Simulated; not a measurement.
# CaHBr: the cost of one run

Method: DFT PBE, scalar-relativistic, plane waves, PAW, unless a step names another level.

2 further runs of the same task are left out: 2 that didn't finish.

## (1) The structure to begin with

Symmetry: P4/nmm, No. 129, tetragonal system. Conventional cell: a = 3.830 Å, b = 3.830 Å, c = 34.243 Å, α = 90.00°, β = 90.00°, γ = 90.00°. Ca (site symmetry 4mm) is surrounded by 4 H at 2.31 Å and 4 Br at 3.04 Å. H (site symmetry -4m2) has 4 Ca at 2.31 Å as nearest neighbours. Around Br (site symmetry 4mm) lie 4 Ca at 3.04 Å.

Structure file:

```cif
data_structure
_symmetry_space_group_name_H-M 'P 1'
_symmetry_Int_Tables_number 1
_cell_length_a 3.8296
_cell_length_b 3.8296
_cell_length_c 34.2425
_cell_angle_alpha 90.000
_cell_angle_beta 90.000
_cell_angle_gamma 90.000
_cell_volume 502.19
loop_
_atom_site_label
_atom_site_type_symbol
_atom_site_fract_x
_atom_site_fract_y
_atom_site_fract_z
_atom_site_occupancy
Ca1 Ca 0.00000 0.50000 0.32992 1
Ca2 Ca 0.50000 0.00000 0.25415 1
H1 H 0.00000 0.00000 0.29203 1
H2 H 0.50000 0.50000 0.29203 1
Br1 Br 0.50000 0.00000 0.37022 1
Br2 Br 0.00000 0.50000 0.21385 1
```

It is the end of an earlier relaxation with the same method, from a generated guess; it needn't be the stable form of this composition. At a tolerance of 0.02 Å it has layer group p4/nmm (No. 64); it has 2.44 Å²/atom, an uncorrected energy of -1.34 eV/atom over the elements.

It is a sheet, periodic along a and b, with vacuum along c; volumes and pressures of the box carry no meaning, and space groups named for it are those of the box.

## (2) Bands, states and charges

Contents of input.yaml:

```yaml
crystal:
  lattice:
    - [3.8295681863, 0.0, 0.0]
    - [0.0, 3.8295681863, 0.0]
    - [0.0, 0.0, 34.24252]
  atoms:
    - { symbol: Ca, position: [0.0, 0.5, 0.3299159055] }
    - { symbol: Ca, position: [0.5, 0.0, 0.2541532576] }
    - { symbol: H, position: [0.0, 0.0, 0.2920345816] }
    - { symbol: H, position: [0.5, 0.5, 0.2920345816] }
    - { symbol: Br, position: [0.5, 0.0, 0.3702156351] }
    - { symbol: Br, position: [0.0, 0.5, 0.213853528] }
  periodic: [true, true, false]
basis:
  ecutwfc: 420
kpoints:
  mp_grid: { grid: [6, 6, 1] }
  band_path:
    path: [[0.0, 0.0, 0.0], [0.0, 0.5, 0.0], [0.5, 0.5, 0.0], [0.0, 0.0, 0.0]]
    npoints: 14
hamiltonian:
  xc: pbe
scf:
  occupations: { method: gaussian, width: 0.02 }
  n_extra_bands: 15
output:
  forces: true
  stress: true
  eigenvalues: true
  populations: true
  dos: { projected: true, de: 0.02, nscf_kmesh: { grid: [9, 9, 1] } }
  bader: true
  write_density: true
  write_potential: true
  elf: true
  volumetric_format: npy
```

Started as:

```sh
dft run input.yaml --threads 1 --pin off --max-ram 2048MiB --backend cpu --events-out ev --progress --plain --runs-dir out
```

What time and memory should one allow on 1 thread of Arm Neoverse V1, shared host?

About 78 s, with a peak of 0.72 GiB.
